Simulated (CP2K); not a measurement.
# CH2FNSi (SMILES FC1=N[SiH2]1): PM6

What is the vertical ionisation energy of CH2FNSi at PM6? 

The results are computed with CP2K 2026.2.

2 further runs of the same task are left out: 1 that didn't finish, 1 set aside as unsound or not needed.

**1. Starting point**

The species is CH2FNSi (6 atoms), meant as a singlet with charge 0. SMILES: `FC1=N[SiH2]1`. Geometry: relaxed at PBE0-D4/def2-TZVP.

Bond lengths: F1–C2 1.313 Å, C2–N3 1.261 Å, C2–Si4 1.766 Å, N3–Si4 1.801 Å, Si4–H5 1.477 Å, Si4–H6 1.477 Å. Angles: F1–C2–N3 128.8°, F1–C2–Si4 160.4°, N3–C2–Si4 70.8°, C2–N3–Si4 67.8°, C2–Si4–N3 41.4°, C2–Si4–H5 122.2°, C2–Si4–H6 122.2°, N3–Si4–H5 118.8°, N3–Si4–H6 118.8°, H5–Si4–H6 113.7°.

**2. Energy and gradient at PM6**

Input file molecule.inp:

```
&GLOBAL
 PROJECT molecule
 RUN_TYPE ENERGY_FORCE
 PRINT_LEVEL MEDIUM
&END
&FORCE_EVAL
 METHOD Quickstep
 &DFT
  &QS
   METHOD PM6
   EPS_DEFAULT 1.0E-10
   &SE
    &COULOMB
     CUTOFF [angstrom] 50
     RC_RANGE [angstrom] 0
    &END
    &EXCHANGE
     CUTOFF [angstrom] 50
     RC_RANGE [angstrom] 0
    &END
   &END
  &END
  &POISSON
   PERIODIC NONE
   POISSON_SOLVER ANALYTIC
  &END
  &SCF
   SCF_GUESS ATOMIC
   EPS_SCF 1.0E-06
   MAX_SCF 30
   &OT
    MINIMIZER CG
    PRECONDITIONER FULL_SINGLE_INVERSE
   &END
   &OUTER_SCF
    EPS_SCF 1.0E-06
    MAX_SCF 5
   &END
  &END
  &PRINT
   &MOMENTS
    PERIODIC F
    REFERENCE COM
    MAX_MOMENT 1
   &END
   &MO_CUBES
    NLUMO 3
    NHOMO -1
    WRITE_CUBE F
   &END
   &HIRSHFELD OFF
   &END
  &END
 &END
 &SUBSYS
  &CELL
   ABC 10.4 11.2 10.4
   PERIODIC NONE
  &END
  &COORD
   F      1.423100    -1.608300     0.851500
   C      0.513000    -0.815400     0.333600
   N     -0.624100    -1.110900    -0.124500
   Si    -0.284400     0.654600    -0.233900
   H      0.001700     1.243400    -1.557500
   H     -0.987300     1.572700     0.684600
  &END
  &TOPOLOGY
   &CENTER_COORDINATES
   &END
  &END
 &END
 &PRINT
  &FORCES ON
  &END
 &END
&END
```

Command:

```
OMP_NUM_THREADS=1 cp2k.psmp -i molecule.inp > molecule.out 2>&1
```

The program printed:

```text
CP2K| version string:                                       CP2K version 2026.2
[...]
 GLOBAL| Method name                                                        CP2K
[...]
 GLOBAL| Run type                                                   ENERGY_FORCE
[...]
                             - Atoms:                                          6
[...]
                             - Spherical basis functions:                     23
[...]
 Number of electrons:                                                         22
[...]
     1 OT CG       0.80E-01    0.0     0.37162747       -27.9669370357 -2.80E+01
[...]
    15 OT CG       0.18E+00    0.0     0.00000056       -31.9971175976 -2.86E-11
  *** SCF run converged in    15 steps ***
  Core-core repulsion energy [eV]:                           1128.00999423285475
  Core Hamiltonian energy [eV]:                             -1421.58826955242489
  Two-electron integral energy [eV]:                        -1154.21514786175544
  Electronic energy [eV]:                                   -1998.69584348330295
  Total energy [eV]:                                         -870.68584925044797
  Atomic reference energy [eV]:                               871.58152208758770
  Heat of formation [kcal/mol]:                                20.65470793906054
[...]
 SE_DIPOLE| Moment [Debye]         -0.32784042      -4.31111367       0.48833353
 SE_DIPOLE| Derivative [a.u.]       0.00000000       0.00000000       0.00000000
 *** WARNING in qs_scf_post_se.F:140 :: Printing of MO cube files not ***
 *** implemented for Semi-Empirical method.                           ***
 ENERGY| Total FORCE_EVAL ( QS ) energy [hartree]            -31.997117597563701
 FORCES| Atomic forces [hartree/bohr]
 FORCES|   Atom     x               y               z               |f|
 FORCES|      1  4.55399777E-03 -9.27826712E-03  3.36794675E-03   1.08705198E-02
 FORCES|      2  8.77855247E-02  9.59848583E-03  3.73146761E-02   9.58687349E-02
 FORCES|      3 -7.61183466E-02 -2.07374690E-02 -3.05262469E-02   8.45925355E-02
 FORCES|      4 -2.38660274E-02  2.97126473E-02 -1.48793567E-02   4.09123933E-02
 FORCES|      5  1.31036169E-03 -3.80672110E-03  8.05086357E-03   9.00136531E-03
 FORCES|      6  6.33448981E-03 -5.48867592E-03 -3.32788285E-03   9.01810006E-03
 FORCES| Sum    -2.94902991E-17 -3.33066907E-16 -9.71445147E-17
 FORCES| Total atomic force                                       3.48195777E-16
[...]
```

Wall time 0.92 s (1 thread of Arm Neoverse N1, shared host); peak memory 0.14 GiB.

**3. The doublet cation, same level**

Input file calc.inp:

```
&GLOBAL
  PROJECT_NAME calc
  RUN_TYPE ENERGY_FORCE
  PRINT_LEVEL MEDIUM
&END

&FORCE_EVAL
  METHOD QUICKSTEP
  &DFT
    CHARGE 1
    MULTIPLICITY 2
    UKS T
    &QS
      METHOD PM6
      EPS_DEFAULT 1.0E-10
      &SE
        &COULOMB
          CUTOFF [angstrom] 50
          RC_RANGE [angstrom] 0
        &END
        &EXCHANGE
          CUTOFF [angstrom] 50
          RC_RANGE [angstrom] 0
        &END
      &END
    &END
    &POISSON
      PERIODIC NONE
      POISSON_SOLVER ANALYTIC
    &END
    &SCF
      SCF_GUESS ATOMIC
      EPS_SCF 1.0E-06
      MAX_SCF 30
      &OT
        MINIMIZER DIIS
        PRECONDITIONER FULL_SINGLE_INVERSE
      &END
      &OUTER_SCF
        EPS_SCF 1.0E-06
        MAX_SCF 8
      &END
    &END
    # extra output
    &PRINT
      &MOMENTS
        PERIODIC F
        REFERENCE COM
        MAX_MOMENT 1
      &END
      &MO_CUBES
        NLUMO 3
        NHOMO -1
        WRITE_CUBE F
      &END
      &HIRSHFELD OFF
      &END
    &END
  &END
  &SUBSYS
    &CELL
      ABC 10.4 11.2 10.4
      PERIODIC NONE
    &END
    &COORD
      F      1.423100    -1.608300     0.851500
      C      0.513000    -0.815400     0.333600
      N     -0.624100    -1.110900    -0.124500
      Si    -0.284400     0.654600    -0.233900
      H      0.001700     1.243400    -1.557500
      H     -0.987300     1.572700     0.684600
    &END
    &TOPOLOGY
      &CENTER_COORDINATES
      &END
    &END
  &END
  &PRINT
    &FORCES ON
    &END
  &END
&END
```

Command:

```
OMP_NUM_THREADS=1 cp2k.psmp -i calc.inp -o calc.out
```

The program printed:

```text
CP2K| version string:                                       CP2K version 2026.2
[...]
 GLOBAL| Method name                                                        CP2K
[...]
 GLOBAL| Run type                                                   ENERGY_FORCE
[...]
                             - Atoms:                                          6
[...]
                             - Spherical basis functions:                     23
[...]
 Number of electrons:                                                         11
[...]
     1 OT DIIS     0.80E-01    0.0     0.19942995       -27.4438764323 -2.74E+01
[...]
    26 OT DIIS     0.80E-01    0.0     0.00000078       -31.6823032913 -2.73E-10
  *** SCF run converged in    26 steps ***
  Core-core repulsion energy [eV]:                           1128.00999423285475
  Core Hamiltonian energy [eV]:                             -1375.68439379855727
  Two-electron integral energy [eV]:                        -1228.88983350825629
  Electronic energy [eV]:                                   -1990.12931055268518
  Total energy [eV]:                                         -862.11931631983066
  Atomic reference energy [eV]:                               871.58152208758770
  Heat of formation [kcal/mol]:                               218.20366599086546
[...]
 SE_DIPOLE| Moment [Debye]          1.16545868      -3.91483475       1.08872351
 SE_DIPOLE| Derivative [a.u.]       0.00000000       0.00000000       0.00000000
 *** WARNING in qs_scf_post_se.F:140 :: Printing of MO cube files not ***
 *** implemented for Semi-Empirical method.                           ***
 ENERGY| Total FORCE_EVAL ( QS ) energy [hartree]            -31.682303291370715
 FORCES| Atomic forces [hartree/bohr]
 FORCES|   Atom     x               y               z               |f|
 FORCES|      1  1.31964120E-03  7.82232146E-03 -5.70817055E-04   7.95336395E-03
 FORCES|      2  6.97852034E-02 -8.54573135E-02  4.33341053E-02   1.18535951E-01
 FORCES|      3 -2.90884817E-02 -8.82540679E-03 -1.15342434E-02   3.25125567E-02
 FORCES|      4 -5.01221821E-02  1.04107745E-01 -3.73821378E-02   1.21441673E-01
 FORCES|      5  2.40587680E-03 -8.27080965E-03  6.80523101E-03   1.09775090E-02
 FORCES|      6  5.69994236E-03 -9.37653620E-03 -6.52138018E-04   1.09924546E-02
 FORCES| Sum    -2.79290480E-16  8.32667268E-16  1.38777878E-16
 FORCES| Total atomic force                                       8.89155358E-16
[...]
```

It took 1.6 s on 1 thread of Arm Neoverse N1, shared host; peak memory 0.14 GiB.

**4. Results**

Level: PM6.

| quantity | value |
| --- | --- |
| singlet CH2FNSi: total energy | -31.99712 Eh |
| singlet CH2FNSi: dipole moment | 4.35 D |
| singlet CH2FNSi: heat of formation at this unrelaxed shape | 20.7 kcal/mol |
| singlet CH2FNSi: largest force on an atom | 4.930 eV/Å |
| doublet cation: total energy | -31.68230 Eh |
| doublet cation: heat of formation at this unrelaxed shape | 218.2 kcal/mol |
| doublet cation: largest force on an atom | 6.245 eV/Å |
| vertical ionisation energy (to the doublet cation) | 8.567 eV |

The vertical ionisation energy comes to 8.57 eV (827 kJ/mol). The largest force (singlet CH2FNSi) is 4.93 eV/Å: the shape isn't a stationary point for this species at this level.
